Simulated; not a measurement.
# WF4: properties of a relaxed candidate, part 2 of 4

Aim: for this structure of WF4, see whether it has a gap, which orbitals make up the states near it and how charge is shared, tighten the relaxation, compute its phonons and get the carriers' masses.

DFT PBE, scalar-relativistic, plane waves, PAW.

### Step 3. Changed: ecutrho_ratio 6, xc_grid 4, lower_state_search off

Input file input.yaml:

```yaml
crystal:
  lattice:
    - [3.4906057142, 0.0, 0.0]
    - [0.0, 3.4906057142, 0.0]
    - [0.0, 0.0, 5.892742795]
  atoms:
    - { symbol: W, position: [0.0, 0.0, 0.0], spin: 1.17 }
    - { symbol: F, position: [0.5, 0.0, 0.1962336557] }
    - { symbol: F, position: [0.0, 0.5, 0.8037663443] }
    - { symbol: F, position: [0.5, 0.0, 0.8037663443] }
    - { symbol: F, position: [0.0, 0.5, 0.1962336557] }
basis:
  ecutwfc: 420
  ecutrho_ratio: 6
  xc_grid: 4
kpoints:
  mp_grid: { grid: [8, 8, 6] }
hamiltonian:
  xc: pbe
scf:
  occupations: { method: gaussian, width: 0.02 }
  lower_state_search: "off"
output:
  forces: true
  eigenvalues: true
  stress: true
magnetization:
  spin_polarized: true
```

Command:

```bash
$ dft run input.yaml --threads 1 --pin off --max-ram 2048MiB --backend cpu --events-out ev --progress --plain --runs-dir out
```

Standard output:

```text
Warning: RAYON_NUM_THREADS=1 ignored (pool sized by the plan → 1); use --threads N
Engine: dft, aarch64-unknown-linux-gnu
Pseudopotentials: kind: paw
Pseudopotential: W, paw, valence charge 14, recommended cutoff 420 eV (normal), W.paw
Pseudopotential: F, paw, valence charge 7, recommended cutoff 420 eV (normal), F.paw
Functional definition: PBE
  parameter kappa = 0.804
  parameter beta = 0.06672455060314922
  exchange = pbe_x(kappa = kappa, mu = beta*pi^2/3)
  correlation = pbe_c(beta = beta)
Crystal: 5 atoms, lattice volume = 71.799 Å³
Basis set: ecut = 420 eV, 1399 PW (Γ), exchange–correlation on 120×120×200 points (64 copies of the dense FFT grid, shifted against one another)
Bands: 27, of which v1, the nominal top of the filled ones, is band 21 counted from 1 (20 counted from 0)
Symmetry: 16 space group operations
Space group: P4/mmm (ITA 123), of the structure as read, at distance tolerance 4.2e-5 Å
Magnetic group: BNS 123.339 (UNI 999), of the structure as read, at distance tolerance 4.2e-5 Å
k-points: 60 of 384
Non-local potential: W, projectors of the file, l = 0: 3, l = 1: 2, l = 2: 2, l = 3: 1
Non-local potential: F, projectors of the file, l = 0: 2, l = 1: 2, l = 2: 1
PAW form: soft (Blöchl's): semilocal exchange-correlation on the pseudo side does not see the compensation charge
PAW one-centre angular grid: W, 590 points (default); XC on 64 Gauss nodes
PAW one-centre angular grid: F, 110 points (default); XC on 64 Gauss nodes
Initial density: superposition of atomic densities (chi_scale 0.1, normalization cell, long waves kept (reshape's long-wave potential 0.18 eV rms))
Starting moments: Σ|m| = 1.17 μB on 1 of 5 sites
Initial wavefunctions: pseudopotential atomic-orbital guess
Functional: x = pbe(κ = 0.804, μ = 0.2195149727645171), c = pbe(β = 0.06672455060314922)
iter 1 solved again at ethr=1.44e-3 eV; its pass at ethr=3.10e-3 eV (dr2=6.05e-1 eV) is discarded
SCF iter   1: F=—  HF=-13617.598730 eV  |F-HF|=—  |Δ(HF+E_count)|=         —  Δρ=3.67e-2 (↑3.67e-2 ↓2.71e-2)  dr2=6.05e-1  dr2_m=2.60e-1  M=1.491 μB ∫|m|=1.501 μB  β_m=1.00  ethr=1.44e-3  ⟨swp⟩=1.0  Hψ=18741  notcnv=0
preconditioner: auto → none  [metal: Δε(μ)=0.001 eV  Ē_g=14.473 eV  σ=0.020 eV  W_gap=0.03  n_scr=16 (ndim 8)  ℏωp=25.6 eV  f_vac=0.252  D(μ)=5.24/eV (n_scr^D=50)  sad-step TF]
SCF iter   2: F=—  HF=-13618.020940 eV  |F-HF|=—  |Δ(HF+E_count)|=   4.22e-1  Δρ=2.69e-2 (↑2.69e-2 ↓1.86e-2)  dr2=4.02e-1  dr2_m=1.09e-1  M=2.000 μB ∫|m|=2.015 μB  β_m=1.00  ethr=1.44e-3  ⟨swp⟩=2.1  Hψ=6162  notcnv=0
SCF iter   3: F=—  HF=-13618.130367 eV  |F-HF|=—  |Δ(HF+E_count)|=   1.09e-1  Δρ=7.70e-3 (↑7.70e-3 ↓6.09e-3)  dr2=1.09e-1  dr2_m=1.28e-3  M=2.000 μB ∫|m|=2.035 μB  β_m=1.00  ethr=9.58e-4  ⟨swp⟩=2.7  Hψ=6656  notcnv=0  defer=93
SCF iter   4: F=—  HF=-13618.124218 eV  |F-HF|=—  |Δ(HF+E_count)|=   6.15e-3  Δρ=3.54e-3 (↑3.54e-3 ↓3.23e-3)  dr2=1.88e-2  dr2_m=1.47e-4  M=2.000 μB ∫|m|=2.037 μB  β_m=1.00  ethr=2.59e-4  ⟨swp⟩=2.4  Hψ=4672  notcnv=0  defer=163
SCF iter   5: F=—  HF=-13618.132059 eV  |F-HF|=—  |Δ(HF+E_count)|=   7.84e-3  Δρ=1.85e-3 (↑1.85e-3 ↓1.72e-3)  dr2=4.02e-3  dr2_m=3.87e-5  M=2.000 μB ∫|m|=2.038 μB  β_m=1.00  ethr=4.48e-5  ⟨swp⟩=2.3  Hψ=4866  notcnv=0  defer=163
SCF iter   6: F=—  HF=-13618.137875 eV  |F-HF|=—  |Δ(HF+E_count)|=   5.82e-3  Δρ=2.11e-4 (↑2.11e-4 ↓1.84e-4)  dr2=8.09e-5  dr2_m=1.97e-6  M=2.000 μB ∫|m|=2.039 μB  β_m=0.30  ethr=9.58e-6  ⟨swp⟩=2.3  Hψ=5178  notcnv=0  defer=163
Mixer restart at iter 6: flushing history
spin-set hold released at iteration 6 (site moments contracting): the magnetisation degrees of freedom join the quasi-Newton model from the next iteration; the mixer history was flushed
SCF iter   7: F=—  HF=-13618.139370 eV  |F-HF|=—  |Δ(HF+E_count)|=   1.50e-3  Δρ=1.45e-4 (↑1.45e-4 ↓1.31e-4)  dr2=3.44e-5  dr2_m=1.23e-6  M=2.000 μB ∫|m|=2.039 μB  β_m=0.65  ethr=1.93e-7  ⟨swp⟩=2.2  Hψ=4727  notcnv=0  defer=163
SCF iter   8: F=—  HF=-13618.140851 eV  |F-HF|=—  |Δ(HF+E_count)|=   1.48e-3  Δρ=7.38e-5 (↑7.38e-5 ↓7.31e-5)  dr2=2.05e-5  dr2_m=2.16e-7  M=2.000 μB ∫|m|=2.039 μB  β_m=0.53  ethr=8.18e-8  ⟨swp⟩=2.0  Hψ=5759  notcnv=0  defer=163
SCF iter   9: F=—  HF=-13618.140838 eV  |F-HF|=—  |Δ(HF+E_count)|=   1.31e-5  Δρ=3.74e-5 (↑3.31e-5 ↓3.74e-5)  dr2=2.00e-6  dr2_m=2.33e-7  M=2.000 μB ∫|m|=2.040 μB  β_m=0.49  ethr=4.88e-8  ⟨swp⟩=2.3  Hψ=5066  notcnv=0  defer=163
iter 10 did not close the SCF: its close was put off for a magnetic moment that had not settled (scf_convergence_deferred on its scf_iter line)
SCF iter  10: F=-13618.140838 eV  HF=-13618.140838 eV  |F-HF|=4.48e-8  |Δ(HF+E_count)|=   3.81e-7  Δρ=1.38e-5 (↑1.30e-5 ↓1.38e-5)  dr2=8.99e-8  dr2_m=8.31e-8  M=2.000 μB ∫|m|=2.040 μB  β_m=0.65  ethr=2.38e-10  ⟨swp⟩=9.1  Hψ=15318  notcnv=0
iter 11 did not close the SCF: its close was put off for a magnetic moment that had not settled (scf_convergence_deferred on its scf_iter line)
SCF iter  11: F=-13618.140838 eV  HF=-13618.140838 eV  |F-HF|=2.48e-9  |Δ(HF+E_count)|=   6.49e-8  Δρ=3.68e-6 (↑2.52e-6 ↓3.68e-6)  dr2=3.92e-9  dr2_m=4.90e-9  M=2.000 μB ∫|m|=2.040 μB  β_m=0.70  ethr=2.14e-10  ⟨swp⟩=3.3  Hψ=12129  notcnv=0
SCF iter  12: F=-13618.140838 eV  HF=-13618.140838 eV  |F-HF|=3.38e-10  |Δ(HF+E_count)|=   4.74e-9  Δρ=8.53e-7 (↑8.53e-7 ↓7.51e-7)  dr2=1.05e-10  dr2_m=3.98e-10  M=2.000 μB ∫|m|=2.040 μB  ethr=9.32e-12  ⟨swp⟩=1.9  Hψ=9525  notcnv=0
SCF 1 converged in 12 iterations: F = -13618.140838 eV  dr2 = 1.05e-10
SCF converged after 12 iterations
Magnetization: 2.0000 μB (22.0000 up, 20.0000 down)
Absolute magnetization: 2.0447 μB (∫|ρ↑−ρ↓|, with the PAW one-centre terms)
Spin contamination: 0.0050 ħ² per cell (⟨S²⟩ above its minimum at these occupations)
Per-site moments (μB) at R_I (Å): [(1.0612222963917128, 0.863617560161063), (0.03482241186250408, 0.8636175601610632), (0.03482241186250368, 0.863617560161063), (0.03482241186250407, 0.863617560161063), (0.034822411862503753, 0.8636175601610632)]
Free energy (F): -13618.140838 eV
Harris-Foulkes:  -13618.140838 eV  (|F-HF|=3.38e-10)
Internal energy: -13618.140838 eV  (E = F + TS)
E sigma→0 (E₀):  -13618.140838 eV
Fermi energy:    6.288945 eV
--- Per-component energies (eV) ---
  E_band       = -493.409332
  E_kinetic    = 1271.437461
  E_local      = -4832.651191  (includes V_loc(G=0)·N_el)
  E_nonlocal   = 294.296882
  E_hartree    = 1902.782702
  E_xc         = -582.618043
  E_vxc        = -643.296407  (∫ρ·V_xc dr)
  E_paw        = -9364.151869  (= ΣΔE_a)
  E_vpaw       = -388.762538  (= ΣTr[D̂ρ^β])
  E_aug_tail   = 0.001574  (compensation charges beyond the density's cutoff)
  E_ewald      = -2307.238354
  E_smearing   = -0.000000  (= −TS)
  E_closure    = -0.000000  (closes the sum)
  Σ components = -13618.140838   (vs F -13618.140838, Δ=0.00e0)
--- Forces (eV/Å), atoms counted from 1 ---
  atom   1  W     -0.00000000     0.00000000     0.00000000
  atom   2  F      0.00000000     0.00000000     0.00059055
  atom   3  F      0.00000000     0.00000000    -0.00059055
  atom   4  F      0.00000000     0.00000000    -0.00059055
  atom   5  F      0.00000000     0.00000000     0.00059055
  max |Σ_I F_I| component: 7.10e-30 eV/Å
--- Stress (GPa, compression-positive) ---
        0.006229       0.000000       0.000000
        0.000000       0.006229       0.000000
        0.000000       0.000000       0.045345
  P = ⅓ Tr σ = 0.0193 GPa (0.193 kbar)
--- Band table (eV; the first three rows and the last of 120) ---
  k-point 0 ↑: bands = ["-70.5413", "-34.9208", "-34.7832", "-34.7832", "-19.7242", "-18.6799", "-18.6654", "-17.8888", "-2.8124", "-2.8124", "-2.6621", "-1.6627", "-1.1257", "-1.1257", "0.8658", "1.1979", "1.1979", "1.4358", "1.4358", "1.5661", "4.6771", "5.0938", "9.1124", "9.4092", "9.6991", "9.6991", "14.0657"]
  k-point 1 ↑: bands = ["-70.5413", "-34.9208", "-34.7832", "-34.7832", "-19.7221", "-18.6789", "-18.6682", "-17.8901", "-2.8149", "-2.8149", "-2.6295", "-1.6502", "-1.1216", "-1.1216", "0.7970", "1.1991", "1.1991", "1.4340", "1.4340", "1.5451", "4.6772", "5.1011", "9.1237", "9.5841", "9.6956", "9.6956", "13.3250"]
  k-point 2 ↑: bands = ["-70.5413", "-34.9209", "-34.7832", "-34.7832", "-19.7177", "-18.6769", "-18.6736", "-17.8928", "-2.8197", "-2.8197", "-2.5608", "-1.6255", "-1.1142", "-1.1142", "0.6589", "1.2015", "1.2015", "1.4304", "1.4304", "1.5014", "4.6773", "5.1153", "9.1458", "9.6885", "9.6885", "10.0286", "12.3557"]
  k-point 59 ↓: bands = ["-69.7066", "-33.8310", "-33.8310", "-33.7479", "-18.5520", "-18.5520", "-18.5319", "-18.5319", "-3.2377", "-2.2800", "-1.5579", "-0.7320", "-0.7223", "-0.5052", "-0.5052", "0.7247", "0.7247", "0.8980", "2.0908", "2.3624", "7.0247", "7.5531", "7.9844", "7.9844", "9.5614", "15.7239", "16.9650"]
```

Run time: 36 s. Hardware: 1 thread of Arm Neoverse N1, shared host; peak memory 0.67 GiB.

| run | ending | energy change | pressure (GPa) | gap (eV) | abs. moment (μB) | force (eV/Å) | cycles | time |
| --- | --- | --- | --- | --- | --- | --- | --- | --- |
| step 2 | converged | 0 | 0.0 | 0.84 | 2.04 | 0.00 | - | 2 min |
| variant | converged | 0.0 meV/atom | 0.0 | 0.84 | 2.04 | 0.00 | 12 | 36 s |

Changing the numerical grids and search for lower states hardly moves the energy: 0.0 meV/atom.

(Continued in part 3 of 4.)
